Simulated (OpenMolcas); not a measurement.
**OPBE/LANL2DZ (RICD fitting, core potential, PCM heptane) run of C2H2Te (SMILES C#C[TeH])**

Aim: the adiabatic singlet–triplet gap of C2H2Te at OPBE/LANL2DZ (RICD fitting, core potential, PCM heptane), from 2 runs. 

Program for the calculation: OpenMolcas 26.06.

8 further runs of the same task are left out: 1 that didn't finish, 7 set aside as unsound or not needed.

### 1 The molecule

C2H2Te has 5 atoms, charge 0, and is taken as a singlet. SMILES: `C#C[TeH]`. Geometry: a GFN2-xTB relaxation, a rough one for these elements and not checked as a minimum. The run starts from this shape.

Bond lengths: C1–C2 1.200 Å, C2–Te3 2.044 Å, C1–H4 1.051 Å, Te3–H5 1.646 Å. Angles: C1–C2–Te3 175.7°, C2–C1–H4 178.2°, C2–Te3–H5 89.8°.

### 2 A structure relaxation at OPBE/LANL2DZ (RICD fitting, core potential, PCM heptane)

The input, struct.xyz:

```xyz
5

C     -0.739890    -1.088340     0.404020
C      0.093400    -0.281810     0.094370
Te     1.617910     0.984080    -0.406740
H     -1.492320    -1.774030     0.663730
H      0.520900     2.160110    -0.755380
```

The input, test.input:

```
>>> EXPORT MOLCAS_PRINT=2
&GATEWAY
Coord=struct.xyz
Basis=LANL2DZ
Group=NoSym
RICD
RF-Input
PCM-Model
Solvent=heptane
End of RF-Input
>>> EXPORT MOLCAS_MAXITER=60
>>> Do While
&SEWARD
&SCF
KSDFT=OPBE
PrOrbitals=0
&SLAPAF
Thrshld=0.0 0.0001
NoHWRS
HUpdate=None
>>> EndDo
```

The run is started by

```console
$ export MOLCAS_MEM=1860
$ pymolcas test.input > test.log
```

The log of the run:

```text
--- Start Module: gateway ---
[...]
--- Stop Module: gateway /rc=_RC_ALL_IS_WELL_ ---
[...]
      Basis functions           30
[...]
       Convergence after  15 Iterations
[...]
::    Total KS-DFT energy                             -85.3664492004
[...]
 *              Molecular gradients               *
 **************************************************
  Irreducible representation: a
 ------------------------------------------------------------------------------------------
                              X                       Y                       Z
 ------------------------------------------------------------------------------------------
  C1                3.89318772114224E-02    3.57532478697768E-02   -1.37524911052940E-02
  C2               -5.26905720907580E-02   -4.49511313130380E-02    1.76121920700822E-02
  TE3              -5.06753258883297E-03    8.46165866836635E-03   -2.71461250134897E-03
  H4                1.25721917116173E-02    1.21665556665218E-02   -4.73452600636026E-03
  H5                6.49004615649895E-03   -1.14480982436027E-02    3.58626335344797E-03
 ------------------------------------------------------------------------------------------
[...]
--- Start Module: slapaf ---
[...]
 Geometry is converged in  14 iterations to a Minimum Structure
*****************************************************************************************************************
*****************************************************************************************************************
++ Geometry section
********************************************************************************
  Geometrical information of the final structure
********************************************************************************
  NOTE: on convergence the final predicted structure will be printed here.
  This is not identical to the structure printed in the head of the output.
 *********************************************************
[...]
--- Stop Module: slapaf /rc=_RC_INVOKED_OTHER_MODULE_ ---
--- Start Module: last_energy ---
[...]
       Convergence after   6 Iterations
[...]
::    Total KS-DFT energy                             -85.3699948050
[...]
      Total spin, S                                     0.0000000000
[...]
      Total electronic charge=   20.000000
      Total            charge=   -0.000000
[...]
      Dipole Moment (debye):
      Origin of the operator (angstrom)=    1.2918    0.7173   -0.3000
                   X=  1.6080E-02               Y=  6.6892E-01               Z= -2.3042E-01           Total=  7.0767E-01
      Quadrupole Moment (debye*angstrom):
[...]
--- Stop Module: last_energy /rc=_RC_ALL_IS_WELL_ ---
[...]
```

Run time: 44 s. Hardware: 1 thread of Arm Neoverse V2, shared host.

Steps, from the record of the run:

| step | energy from the first frame kept (eV) | largest force (eV/Å) |
| --- | --- | --- |
| 0 | 0.0000 | 3.6748 |
| 1 | -0.0870 | 0.4336 |
| 2 | -0.0937 | 0.2410 |
| 3 | -0.0963 | 0.0547 |
| 4 | -0.0964 | 0.0267 |
| 5 | -0.0964 | 0.0198 |
| 6 | -0.0964 | 0.0175 |
| 7 | -0.0965 | 0.0159 |
| 8 | -0.0965 | 0.0155 |
| 9 | -0.0965 | 0.0145 |
| 10 | -0.0965 | 0.0128 |
| 11 | -0.0965 | 0.0118 |
| 12 | -0.0965 | 0.0114 |
| 13 | -0.0965 | 0.0101 |

After the run. Bond lengths: C1–C2 1.236 Å, C2–Te3 2.042 Å, C1–H4 1.074 Å, Te3–H5 1.687 Å. Angles: C1–C2–Te3 176.9°, C2–C1–H4 179.6°, C2–Te3–H5 93.1°.

### 3 The triplet

struct.xyz is that of step 2.

The input, test.input:

```
* C2H2Te Kohn-Sham DFT

&GATEWAY
 Coord = struct.xyz
 Basis = LANL2DZ
 Group = NoSym
 RICD
 RF-Input
 PCM-Model
 Solvent=heptane
 End of RF-Input
>>> EXPORT MOLCAS_MAXITER=60
>>> Do While

&SEWARD

&SCF
 UHF
 Spin = 3
 KSDFT = OPBE
 PrOrbitals = 0

&SLAPAF
>>> EndDo
```

The run is started by

```console
$ export MOLCAS_MEM=1860
$ pymolcas test.input > test.log
```

The log of the run:

```text
--- Start Module: gateway ---
[...]
--- Stop Module: gateway /rc=_RC_ALL_IS_WELL_ ---
[...]
      Basis functions           30
[...]
       Convergence after  19 Iterations
[...]
::    Total KS-DFT energy                             -85.2406093851
[...]
 *              Molecular gradients               *
 **************************************************
  Irreducible representation: a
 ------------------------------------------------------------------------------------------
                              X                       Y                       Z
 ------------------------------------------------------------------------------------------
  C1                5.95482495478628E-02    6.17124022044893E-02   -2.32911503742876E-02
  C2               -2.20990071964948E-02   -6.18840801958545E-02    2.15772876212270E-02
  TE3              -8.48563408883112E-02   -9.44124724701401E-04    4.32071030731754E-03
  H4                1.13939967145367E-02    1.57997578489373E-02   -5.89323726352431E-03
  H5                3.62006390872580E-02   -1.45727187907186E-02    3.23982874674456E-03
 ------------------------------------------------------------------------------------------
[...]
--- Start Module: slapaf ---
[...]
 Geometry is converged in  22 iterations to a Minimum Structure
*****************************************************************************************************************
*****************************************************************************************************************
++ Geometry section
********************************************************************************
  Geometrical information of the final structure
********************************************************************************
  NOTE: on convergence the final predicted structure will be printed here.
  This is not identical to the structure printed in the head of the output.
 *********************************************************
[...]
--- Stop Module: slapaf /rc=_RC_INVOKED_OTHER_MODULE_ ---
--- Start Module: last_energy ---
[...]
       Convergence after   7 Iterations
[...]
::    Total KS-DFT energy                             -85.2725323034
[...]
      Total spin, S                                     1.0011486981
[...]
      Total electronic charge=   20.000000
      Total            charge=   -0.000000
[...]
      Dipole Moment (debye):
      Origin of the operator (angstrom)=    1.3629    0.7298   -0.3125
                   X=  1.5322E+00               Y=  2.2078E-01               Z= -1.7718E-01           Total=  1.5581E+00
      Quadrupole Moment (debye*angstrom):
[...]
--- Stop Module: last_energy /rc=_RC_ALL_IS_WELL_ ---
[...]
```

Run time: 88 s. Hardware: 1 thread of Arm Neoverse V2, shared host.

The path in brief:

| step | energy from the first frame kept (eV) | largest force (eV/Å) |
| --- | --- | --- |
| 0 | 0.0000 | 4.5696 |
| 1 | -0.4664 | 2.7066 |
| 2 | -0.6632 | 1.9336 |
| 3 | -0.7409 | 1.3410 |
| 4 | -0.8219 | 0.7582 |
| 5 | -0.8392 | 0.4944 |
| 6 | -0.8457 | 0.2926 |
| 7 | -0.8478 | 0.1711 |
| 8 | -0.8493 | 0.1008 |
| 9 | -0.8523 | 0.1412 |
| 10 | -0.8579 | 0.2145 |
| 11 | -0.8646 | 0.1613 |
| 12 | -0.8671 | 0.0955 |
| 13 | -0.8678 | 0.0403 |
| 14 | -0.8682 | 0.0581 |
| 15 | -0.8683 | 0.0390 |
| 16 | -0.8685 | 0.0219 |
| 17 | -0.8685 | 0.0183 |
| 18 | -0.8686 | 0.0150 |
| 19 | -0.8686 | 0.0111 |
| 20 | -0.8686 | 0.0120 |
| 21 | -0.8687 | 0.0091 |

After the run. Bond lengths: C1–C2 1.271 Å, C2–Te3 2.384 Å, C1–H4 1.078 Å, Te3–H5 1.687 Å. Angles: C1–C2–Te3 142.2°, C2–C1–H4 176.0°, C2–Te3–H5 83.4°.

### 4 Summary of results

Level: OPBE/LANL2DZ (RICD fitting, core potential, PCM heptane).

```
                                                              quantity         value
                                      singlet: total energy at the end  -85.36999 Eh
                                                singlet: dipole moment        0.71 D
                                                  singlet: HOMO energy      -5.44 eV
                                                  singlet: LUMO energy      -1.78 eV
                                                singlet: HOMO–LUMO gap       3.66 eV
                                      triplet: total energy at the end  -85.27253 Eh
                                                triplet: dipole moment        1.56 D
                           triplet: HOMO energy (highest over α and β)      -3.94 eV
                                                         triplet: ⟨S²⟩         2.003
adiabatic energy of the triplet above the singlet (no zero-point term)      2.652 eV
```

The adiabatic energy of the triplet above the singlet (no zero-point term) is 2.65 eV (61 kcal/mol). The optimisation (singlet) took 13 steps and changed the energy by -0.096 eV. Mulliken charges (singlet) run from -0.29 on C1 to +0.29 on Te3. The optimisation (triplet) took 21 steps and changed the energy by -0.869 eV. Mulliken charges (triplet) run from -0.31 on C1 to +0.31 on Te3.
